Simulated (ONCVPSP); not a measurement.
# An ONCV potential for Pt, from input to tests

Aim: build the potential from the settings below, then test how well it stands in for the atom: other configurations, scattering, ghost states and the plane-wave cutoff that it needs.

The numbers are computed with ONCVPSP 4.0.1.1 (patched build) (PBE, scalar-relativistic, spin-unpolarised reference atom).

## 1. The design

Typed settings, in words:

```json
{"element": "platinum (Pt, Z = 78)", "type": "optimised norm-conserving Vanderbilt (ONCV)", "frozen core": "[Kr] 4d10", "valence charge": "32", "reference configuration": "4f14 5s2 5p6 5d9 6s0.5 6p0.5", "partial waves": "5s+6s: rc 1.65 bohr, ncon 4, nbas 8, qcut 8 1/bohr, 3 projectors, debl 2.8 Ha; 5p+6p: rc 1.80 bohr, ncon 4, nbas 8, qcut 6.8 1/bohr, 2 projectors; 5d: rc 2.05 bohr, ncon 4, nbas 8, qcut 8.7 1/bohr, 2 projectors, debl 2.9 Ha; 4f: rc 0.55 bohr, ncon 4, nbas 9, qcut 25.1 1/bohr, 2 projectors, debl 3.6 Ha", "local potential": "polynomial inside 0.50 bohr (lpopt 5, dvloc0 0 Ha)", "core correction": "Teter function, fcfact 5.25, rcfact 1.5"}
```

## 2. The generation run

The input, Pt.dat:

```
# ATOM AND REFERENCE CONFIGURATION
# atsym  z   nc   nv     iexc    psfile
  Pt 78.00    9    6        4      upf
#
#   n    l    f
    1    0    2.00
    2    0    2.00
    2    1    6.00
    3    0    2.00
    3    1    6.00
    3    2   10.00
    4    0    2.00
    4    1    6.00
    4    2   10.00
    4    3   14.00
    5    0    2.00
    5    1    6.00
    5    2    9.00
    6    0    0.50
    6    1    0.50
#
# PSEUDOPOTENTIAL AND OPTIMIZATION
# lmax
    3
#
#   l,   rc,      ep,       ncon, nbas, qcut
    0    1.65    0.00    4    8    8.00
    1    1.80    0.00    4    8    6.80
    2    2.05    0.00    4    8    8.70
    3    0.55    0.00    4    9   25.10
#
# LOCAL POTENTIAL
# lloc, lpopt,  rc(5),   dvloc0
    4    5    0.50    0.00
#
# VANDERBILT-KLEINMAN-BYLANDER PROJECTORs
# l, nproj, debl
    0    3    2.80
    1    2    1.60
    2    2    2.90
    3    2    3.60
#
# MODEL CORE CHARGE
# icmod, fcfact, rcfact
    3    5.25    1.50
#
# LOG DERIVATIVE ANALYSIS
# epsh1, epsh2, depsh
   -5.00    5.00    0.04
#
# OUTPUT GRID
# rlmax, drl
    6.00    0.01
#
# TEST CONFIGURATIONS
# ncnf
    4
# nvcnf
#   n    l    f
    6
    4    3   14.00
    5    0    2.00
    5    1    6.00
    5    2    9.00
    6    0    1.00
    6    1    0.00
#
    6
    4    3   14.00
    5    0    2.00
    5    1    6.00
    5    2    9.00
    6    0    0.00
    6    1    0.00
#
    6
    4    3   14.00
    5    0    2.00
    5    1    6.00
    5    2    8.00
    6    0    0.00
    6    1    0.00
#
    6
    4    3   14.00
    5    0    2.00
    5    1    6.00
    5    2    9.50
    6    0    0.50
    6    1    0.00
#
```

On the command line:

```sh
$ oncvpsp.x < Pt.dat > Pt.out
```

Output in Pt.out (without the consistency checks and plot data):

```text
ONCVPSP  (Optimized Norm-Conservinng Vanderbilt PSeudopotential)
scalar-relativistic version 4.0.1.1, modified

#   n    l    f        energy (Ha)
    1    0    2.00    -2.8826297E+03
    2    0    2.00    -5.0642458E+02
    2    1    6.00    -4.3882797E+02
    3    0    2.00    -1.1898576E+02
    3    1    6.00    -9.9304615E+01
    3    2   10.00    -7.7983402E+01
    4    0    2.00    -2.5599643E+01
    4    1    6.00    -1.9146800E+01
    4    2   10.00    -1.1315421E+01
    4    3   14.00    -2.6148221E+00
    5    0    2.00    -3.7818879E+00
    5    1    6.00    -2.0992896E+00
    5    2    9.00    -2.6454095E-01
    6    0    0.50    -2.3739090E-01
    6    1    0.50    -5.1568919E-02

Reference configufation results
  iterations    27
  all-electron total energy (Ha)   -1.84134251D+04

Begin loop to  construct optimized pseudo wave functions
and semi-local pseudopoentials for all angular momenta

   Wellstate for l =  0  n =  8
     eigenvalue =   2.5626
     asymptotic potential =   3.0626
     half-point radius =  3.7936

Calculating optimized projector #   1

 for l=   0

    Fraction of norm inside rc  0.973580
    Optimizing pswf for qcut=   8.00 a_B^-1,  ecut=  32.03 Ha
    Residual kinetic energy error=  1.08D-06 Ha

    Energy error per electron        Cutoff
         Ha          eV             Ha
         0.01000     0.27211       16.80
         0.00100     0.02721       22.03
         0.00010     0.00272       26.01
         0.00001     0.00027       29.22

Calculating optimized projector #   2

 for l=   0

    Fraction of norm inside rc  0.084330
    Optimizing pswf for qcut=   8.00 a_B^-1,  ecut=  32.03 Ha
    Residual kinetic energy error=  2.42D-06 Ha

    Energy error per electron        Cutoff
         Ha          eV             Ha
         0.01000     0.27211       13.86
         0.00100     0.02721       21.07
         0.00010     0.00272       25.97
         0.00001     0.00027       29.82

Calculating optimized projector #   3

 for l=   0

    Fraction of norm inside rc  0.088220
    Optimizing pswf for qcut=   8.00 a_B^-1,  ecut=  32.03 Ha
    Residual kinetic energy error=  1.39D-05 Ha

    Energy error per electron        Cutoff
         Ha          eV             Ha
         0.01000     0.27211       17.63
         0.00100     0.02721       24.12
         0.00010     0.00272       28.75
         0.00001     0.00027       33.75

Calculating optimized projector #   1

 for l=   1

    Fraction of norm inside rc  0.950687
    Optimizing pswf for qcut=   6.81 a_B^-1,  ecut=  23.17 Ha
    Residual kinetic energy error=  3.95D-07 Ha

    Energy error per electron        Cutoff
         Ha          eV             Ha
         0.01000     0.27211       11.83
         0.00100     0.02721       14.99
         0.00010     0.00272       17.55
         0.00001     0.00027       19.61

Calculating optimized projector #   2

 for l=   1

    Fraction of norm inside rc  0.022608
    Optimizing pswf for qcut=   6.81 a_B^-1,  ecut=  23.17 Ha
    Residual kinetic energy error=  1.57D-06 Ha

    Energy error per electron        Cutoff
         Ha          eV             Ha
         0.01000     0.27211        7.26
         0.00100     0.02721       10.86
         0.00010     0.00272       13.67
         0.00001     0.00027       16.26

   Wellstate for l =  2  n =  7
     eigenvalue =   2.6355
     asymptotic potential =   3.1355
     half-point radius =  3.4792

Calculating optimized projector #   1

 for l=   2

    Fraction of norm inside rc  0.751750
    Optimizing pswf for qcut=   8.70 a_B^-1,  ecut=  37.84 Ha
    Residual kinetic energy error=  5.26D-09 Ha

    Energy error per electron        Cutoff
         Ha          eV             Ha
         0.01000     0.27211       15.49
         0.00100     0.02721       20.35
         0.00010     0.00272       24.68
         0.00001     0.00027       28.52

Calculating optimized projector #   2

 for l=   2

    Fraction of norm inside rc  0.183362
    Optimizing pswf for qcut=   8.70 a_B^-1,  ecut=  37.84 Ha
    Residual kinetic energy error=  9.33D-09 Ha

    Energy error per electron        Cutoff
         Ha          eV             Ha
         0.01000     0.27211       16.24
         0.00100     0.02721       20.86
         0.00010     0.00272       25.20
         0.00001     0.00027       29.42

   Wellstate for l =  3  n =  5
     eigenvalue =   0.9852
     asymptotic potential =   1.4852
     half-point radius =  3.8109

Calculating optimized projector #   1

 for l=   3

    Fraction of norm inside rc  0.635754
    Optimizing pswf for qcut=  25.13 a_B^-1,  ecut= 315.71 Ha
    Residual kinetic energy error=  3.40D-03 Ha

    Energy error per electron        Cutoff
         Ha          eV             Ha
         0.01000     0.27211      293.88
         0.00100     0.02721      609.58
         0.00010     0.00272     1165.15
         0.00001     0.00027     1586.15

Calculating optimized projector #   2

 for l=   3

    Fraction of norm inside rc  0.007799
    Optimizing pswf for qcut=  25.13 a_B^-1,  ecut= 315.71 Ha
    Residual kinetic energy error=  7.47D-05 Ha

    Energy error per electron        Cutoff
         Ha          eV             Ha
         0.01000     0.27211      211.51
         0.00100     0.02721      268.45
         0.00010     0.00272      310.27
         0.00001     0.00027      537.00

Construct Vanderbilt / Kleinmman-Bylander projectors

B matrix Hermiticity error, ll=   0
   1   2    5.9013E-04
   1   3    1.0096E-03
   2   3   -1.6521E-04

  Orthonormal projector coefficients  5.6640E+01  5.9534E+00  1.5334E+00

B matrix Hermiticity error, ll=   1
   1   2    1.5791E-04

  Orthonormal projector coefficients  2.9985E+01  1.2617E+00

B matrix Hermiticity error, ll=   2
   1   2   -3.3508E-04

  Orthonormal projector coefficients  1.8777E+01  1.0018E+00

B matrix Hermiticity error, ll=   3
   1   2    6.5814E-04

  Orthonormal projector coefficients -5.4575E+01 -2.0056E+01

Model core correction analysis
  based on d2Exc/dn_idn_j

d2excae - all-electron derivatives

   -2.952251D-02   -1.117902D-02   -7.569723D-03   -2.825357D-03
   -8.170548D-04   -2.292753D-04
   -1.117891D-02   -2.974004D-02   -2.546458D-02   -1.213502D-02
   -1.568474D-03   -5.538613D-04
   -7.569667D-03   -2.546463D-02   -2.486681D-02   -1.520025D-02
   -2.318223D-03   -5.937403D-04
   -2.825350D-03   -1.213508D-02   -1.520029D-02   -1.719494D-02
   -1.081348D-02   -4.156314D-03
   -8.170521D-04   -1.568404D-03   -2.317926D-03   -1.081256D-02
   -2.526621D-02   -1.763097D-02
   -2.292753D-04   -5.538636D-04   -5.936811D-04   -4.155426D-03
   -1.762961D-02   -2.785555D-02

d2excps - pseudofunction derivatives with no core correction

   -5.627503D-02   -1.988379D-02   -1.192702D-02   -3.125700D-03
   -1.497853D-03   -3.824912D-04
   -1.988385D-02   -2.742380D-02   -2.456499D-02   -1.228734D-02
   -1.499264D-03   -5.287662D-04
   -1.192704D-02   -2.456503D-02   -2.434382D-02   -1.530514D-02
   -2.361401D-03   -5.935933D-04
   -3.125703D-03   -1.228740D-02   -1.530517D-02   -1.745503D-02
   -1.083299D-02   -4.162249D-03
   -1.497867D-03   -1.499207D-03   -2.361105D-03   -1.083207D-02
   -2.525994D-02   -1.763087D-02
   -3.824945D-04   -5.287671D-04   -5.935340D-04   -4.161360D-03
   -1.762951D-02   -2.785570D-02

rms 2nd derivative error    5.038138E-03

rmatch, rhocmatch    0.5982   68.1859

Teter function model core charge with specified parameters

d2excps - pseudofunction derivatives with core correction

   -3.620358D-02   -1.297176D-02   -8.176717D-03   -2.429681D-03
   -9.276260D-04   -2.477075D-04
   -1.297174D-02   -2.134068D-02   -2.014419D-02   -1.110248D-02
   -1.103031D-03   -3.859546D-04
   -8.176691D-03   -2.014416D-02   -2.109584D-02   -1.441053D-02
   -2.089250D-03   -4.897941D-04
   -2.429672D-03   -1.110248D-02   -1.441052D-02   -1.721522D-02
   -1.076831D-02   -4.133175D-03
   -9.276239D-04   -1.102947D-03   -2.088951D-03   -1.076739D-02
   -2.522908D-02   -1.762124D-02
   -2.477075D-04   -3.859495D-04   -4.897316D-04   -4.132286D-03
   -1.761988D-02   -2.785225D-02

rms 2nd derivative error    2.342402E-03

Pseudoatom total energy -536.937132

Diagnostic tests using Vanderbilt-Kleinman-Bylander pseudopotentials
  1 or more projectors used as specified by nproj input data

   l    rcore       rmatch      e in        delta e   norm test  slope test

   0   1.6537477   1.7039590  -3.7818879   0.0000051   1.0002947   1.0002727
   0   1.6537477   1.7039590  -0.2373909   0.0000040   1.0000441   1.0000352
   0   1.6537477   1.7039590   2.5626091   0.0000507   1.0003602   1.0003602

   1   1.8090016   1.8639268  -2.0992896   0.0000020   1.0002068   1.0002041
   1   1.8090016   1.8639268  -0.0515689   0.0000019   1.0000455   1.0000375

   2   2.0511459   2.1134231  -0.2645409  -0.0000078   1.0000268   1.0000208
   2   2.0511459   2.1134231   2.6354591   0.0000653   1.0001297   1.0001297

   3   0.5500989   0.5668011  -2.6148221   0.0006164   1.0008117   1.0005248
   3   0.5500989   0.5668011   0.9851779  -0.0003627   1.0014995   1.0014995

 Testing for bound ghosts
   n   l    E NL Schr. Eq   E Basis Diag.   E Cutoff

       0                      -41.634411    128.57  WARNING - GHOST(-)
   1   0       -3.781883       -3.781853    128.57
   2   0       -0.237387       -0.197738    128.57

       1                      -20.389973     93.15  WARNING - GHOST(-)
   2   1       -2.099288       -2.099250     93.15
   3   1       -0.051567        0.049095     93.15

   3   2       -0.264549       -0.263854     81.98

   4   3       -2.614206       -2.592169   1629.76

 Testing for highly-localized positive-energy ghosts
       l    <radius>/rc     E Basis Diag.   E Cutoff

       0        0.631916       14.544436    128.57  WARNING - GHOST(+)

       2        0.176135        0.841511     81.98  WARNING - GHOST(+)

Test configuration 0

   n   l     f        eae           eps        diff
   1   0  2.0000-2882.62970970
   2   0  2.0000 -506.42458431
   2   1  6.0000 -438.82796955
   3   0  2.0000 -118.98576128
   3   1  6.0000  -99.30461538
   3   2 10.0000  -77.98340237
   4   0  2.0000  -25.59964292
   4   1  6.0000  -19.14679978
   4   2 10.0000  -11.31542106
   4   3 14.0000   -2.61482213   -2.61420568    6.16D-04
   5   0  2.0000   -3.78188788   -3.78188278    5.10D-06
   5   1  6.0000   -2.09928959   -2.09928755    2.04D-06
   5   2  9.0000   -0.26454095   -0.26454879   -7.84D-06
   6   0  0.5000   -0.23739090   -0.23738686    4.04D-06
   6   1  0.5000   -0.05156892   -0.05156698    1.94D-06

    Total energies and differences
      AE_ref= -1.84134251D+04  AE_tst= -1.84134251D+04  dif=  0.00D+00
      PS_ref= -5.36937132D+02  PS_tst= -5.36937132D+02  dif=  4.21D-12
      PSP excitation error= -4.21D-12

Test configuration 1

   n   l     f        eae           eps        diff
   1   0  2.0000-2882.58977367
   2   0  2.0000 -506.38549181
   2   1  6.0000 -438.78887724
   3   0  2.0000 -118.94638657
   3   1  6.0000  -99.26524108
   3   2 10.0000  -77.94410828
   4   0  2.0000  -25.56009571
   4   1  6.0000  -19.10726267
   4   2 10.0000  -11.27592159
   4   3 14.0000   -2.57529182   -2.57319220    2.10D-03
   5   0  2.0000   -3.74179352   -3.74146417    3.29D-04
   5   1  6.0000   -2.05865417   -2.05859720    5.70D-05
   5   2  9.0000   -0.22568882   -0.22571908   -3.03D-05
   6   0  1.0000   -0.20797764   -0.20793117    4.65D-05

    Total energies and differences
      AE_ref= -1.84134251D+04  AE_tst= -1.84135155D+04  dif= -9.04D-02
      PS_ref= -5.36937132D+02  PS_tst= -5.37027581D+02  dif= -9.04D-02
      PSP excitation error=  2.23D-05

Test configuration 2

   n   l     f        eae           eps        diff
   1   0  2.0000-2882.89240984
   2   0  2.0000 -506.68531004
   2   1  6.0000 -439.08875233
   3   0  2.0000 -119.24688898
   3   1  6.0000  -99.56574982
   3   2 10.0000  -78.24436605
   4   0  2.0000  -25.86106209
   4   1  6.0000  -19.40820667
   4   2 10.0000  -11.57675623
   4   3 14.0000   -2.87621042   -2.87826519   -2.05D-03
   5   0  2.0000   -4.04436786   -4.04506573   -6.98D-04
   5   1  6.0000   -2.36315234   -2.36334551   -1.93D-04
   5   2  9.0000   -0.52566799   -0.52565023    1.78D-05

    Total energies and differences
      AE_ref= -1.84134251D+04  AE_tst= -1.84131776D+04  dif=  2.47D-01
      PS_ref= -5.36937132D+02  PS_tst= -5.36689550D+02  dif=  2.48D-01
      PSP excitation error= -1.24D-04

Test configuration 3

psatom: WARNING lschvkbb convergence error n,l,iter=   3   1   4
ea(ii),et,emin,emax -5.590917E-02 -6.150009E-02 -6.150009E-02 -6.150009E-02
run_config: WARNING for fully non-local PS atom, stg. 1
 WARNING no output for configuration 4

Test configuration 4

   n   l     f        eae           eps        diff
   1   0  2.0000-2882.54371298
   2   0  2.0000 -506.33754403
   2   1  6.0000 -438.74098209
   3   0  2.0000 -118.89879699
   3   1  6.0000  -99.21765663
   3   2 10.0000  -77.89636694
   4   0  2.0000  -25.51269501
   4   1  6.0000  -19.05983556
   4   2 10.0000  -11.22840755
   4   3 14.0000   -2.52783224   -2.52830015   -4.68D-04
   5   0  2.0000   -3.69568628   -3.69608182   -3.96D-04
   5   1  6.0000   -2.01515659   -2.01530164   -1.45D-04
   5   2  9.5000   -0.19365037   -0.19364527    5.11D-06
   6   0  0.5000   -0.19340799   -0.19343506   -2.71D-05

    Total energies and differences
      AE_ref= -1.84134251D+04  AE_tst= -1.84135200D+04  dif= -9.49D-02
      PS_ref= -5.36937132D+02  PS_tst= -5.37032020D+02  dif= -9.49D-02
      PSP excitation error= -4.20D-05
```

Wall time 9.6 s (1 thread of Neoverse-N1, shared host).

All-electron and pseudo partial waves u(r) = r·R(r), from the program's wave files:

```tsv
r (bohr)	5d AE	5d PS
0.103	0.2643	0.0034
0.205	-0.0378	0.0236
0.308	-0.3600	0.0691
0.410	-0.3588	0.1416
0.513	-0.1540	0.2410
0.615	0.1075	0.3577
0.718	0.3518	0.4816
0.820	0.5442	0.5971
0.923	0.6834	0.6954
1.025	0.7720	0.7679
1.128	0.8214	0.8137
1.230	0.8400	0.8339
1.332	0.8367	0.8331
1.435	0.8180	0.8163
1.538	0.7891	0.7884
1.640	0.7542	0.7539
1.743	0.7153	0.7152
1.845	0.6751	0.6751
1.948	0.6342	0.6342
2.050	0.5943	0.5943
2.153	0.5551	0.5551
2.255	0.5180	0.5179
2.358	0.4822	0.4822
2.460	0.4487	0.4487
2.562	0.4172	0.4172
2.665	0.3873	0.3873
```

Densities times 4π (e/bohr³); a dash where the program caps the true core:

```tsv
r (bohr)	pseudo valence	true core	model core
0.103	12.01	–	343.3
0.308	307	505	245.6
0.513	104.8	151.2	122.9
0.718	39.69	19.73	40.59
0.923	20.72	2.097	7.785
1.128	12.05	0.2179	0.6026
1.332	6.813	0.02332	0.0006115
1.538	3.731	0.002513	0.006729
1.743	2.081	0.00028	0.0001975
1.948	1.208	3.208e-05	0.0003379
2.153	0.7298	3.749e-06	4.992e-05
2.358	0.4568	4.695e-07	2.751e-05
2.562	0.2948	8.244e-08	1.356e-05
```

## 3. Transferability, from the output's test configurations

1 test gave no usable energy difference (4f14 5s2 5p6 5d8 6s0 6p0).

The tests as a table, with energies relative to 4f14 5s2 5p6 5d9 6s0.5 6p0.5.

| valence configuration | charge | ΔE all-electron (eV) | error AE − PS (meV) |
| --- | --- | --- | --- |
| 4f14 5s2 5p6 5d9 6s1 6p0 | 0 | -2.461 | +0.6 |
| 4f14 5s2 5p6 5d9 6s0 6p0 | +1 | 6.734 | -3.4 |
| 4f14 5s2 5p6 5d9.5 6s0.5 6p0 | 0 | -2.583 | -1.1 |

## 4. Does it scatter like the atom?

Taken from the files of the generation run. The phase is arctan(r·R′/R) of the radial function R, unwrapped, with energies in Ha. A pole is an energy at which the radial function vanishes at the test radius. The pseudo phase is shifted by a multiple of π to meet the all-electron one at the reference energy. Levels narrower than the energy grid can be missing from the poles. The last column is the largest difference on the grid between −0.5 and +0.5 Ha.

| channel | radius (bohr) | reference (Ha) | poles AE | poles PS | window around the reference with phases within 0.05 rad (Ha) | largest difference near zero (rad) |
| --- | --- | --- | --- | --- | --- | --- |
| s | 1.67 | -0.24 | -3.50 | -3.50 | the whole range | 0.000 |
| p | 1.83 | -0.05 | -1.76 | -1.76 | the whole range | 0.000 |
| d | 2.08 | -0.26 | 0.30 | 0.30, 0.88 | below 0.8 | 0.000 |
| f | 0.56 | -2.61 | none | none | the whole range | 0.000 |

Phases (rad) along the scan:

```tsv
E (Ha)	d AE	d PS	s AE	s PS
-4.96	1.386	1.386	1.147	1.147
-4.48	1.374	1.374	0.876	0.876
-4.00	1.359	1.359	-0.903	-0.903
-3.52	1.340	1.340	-1.560	-1.560
-3.04	1.315	1.315	-1.703	-1.703
-2.56	1.280	1.280	-1.781	-1.781
-2.08	1.227	1.227	-1.847	-1.847
-1.60	1.132	1.132	-1.919	-1.919
-1.12	0.896	0.896	-2.012	-2.012
-0.64	-0.135	-0.136	-2.152	-2.152
-0.16	-1.294	-1.294	-2.391	-2.391
0.32	-1.578	-1.578	-2.833	-2.833
0.80	-1.728	-1.731	-3.471	-3.471
1.28	-1.882	-5.023	-3.962	-3.962
1.76	-2.163	-5.304	-4.229	-4.229
2.24	-2.966	-6.108	-4.379	-4.379
2.72	-3.991	-7.132	-4.472	-4.472
3.20	-4.350	-7.491	-4.535	-4.535
3.68	-4.495	-7.637	-4.582	-4.582
4.16	-4.575	-7.716	-4.619	-4.619
4.64	-4.627	-7.769	-4.649	-4.649
```

## 5. Plane-wave cutoff and ghosts

From the same output: the cutoffs (Ha) at which the residual kinetic energy of the hardest occupied pseudo-wave falls to 1 and 0.1 mHa per electron are 610 Ha and 1165 Ha.

The program's own ghost test: GHOST(-) flagged for s at -1132.9 eV, p at -554.8 eV; GHOST(+) flagged for s at 395.8 eV, d at 22.9 eV.

Cutoff (Ha) at which the first wave of each channel reaches a given error (Ha per electron):

```tsv
error	s	p	d	f
1.0e-02	16.8	11.8	15.5	293.9
3.2e-03	19.7	13.5	18.0	319.6
1.0e-03	22.0	15.0	20.4	609.6
3.2e-04	24.3	16.2	22.6	1071.9
1.0e-04	26.0	17.6	24.7	1165.2
3.2e-05	27.7	18.7	26.6	1364.0
1.0e-05	29.2	19.6	28.5	1586.1
```

## 6. Outcome

```
                                                quantity                                                     value
  cutoffs for 1 and 0.1 mHa per electron, occupied waves                                        610 Ha and 1165 Ha
                                            bound ghosts                         s at -1132.93 eV, p at -554.84 eV
                                          GHOST(+) flags                                   s at 396 eV, d at 23 eV
                       largest miss of a reference level                                               17 meV (4f)
                            largest test error (AE − PS)  -3.4 meV, for 4f14 5s2 5p6 5d9 6s0 6p0 (1 test unsolved)
largest phase difference near zero energy, channels read                                                 0.000 rad
 rms error of d²Exc/dn², without and with the model core                                         5.04 and 2.34 mHa
```

In words: It has a bound ghost (s, p), a state that the atom doesn't have, and that rules the file out. The worst unpolarised test, 4f14 5s2 5p6 5d9 6s0 6p0, is off by 3.4 meV on 6.7 eV; by total energies transferability rates as very good where solved. Atomic tests can pass in spite of a ghost, since they solve only for the levels asked. Of the tests 1 gave no usable energy difference, which is a warning in itself. It counts as very hard, with 610 Ha needed at the looser tolerance. At the looser tolerance the 4f wave is the slowest; 5s needs 22 Ha. Near zero energy the phases of the channels with partial waves agree within 0.001 rad. The pseudo curves have a pole with no partner nearby in the atom's: d at 0.88 Ha. At positive energy that is a spurious or a displaced resonance. The program also flags highly localised states, GHOST(+) (s, d). These are tests on the free atom; a crystal test is still owed.
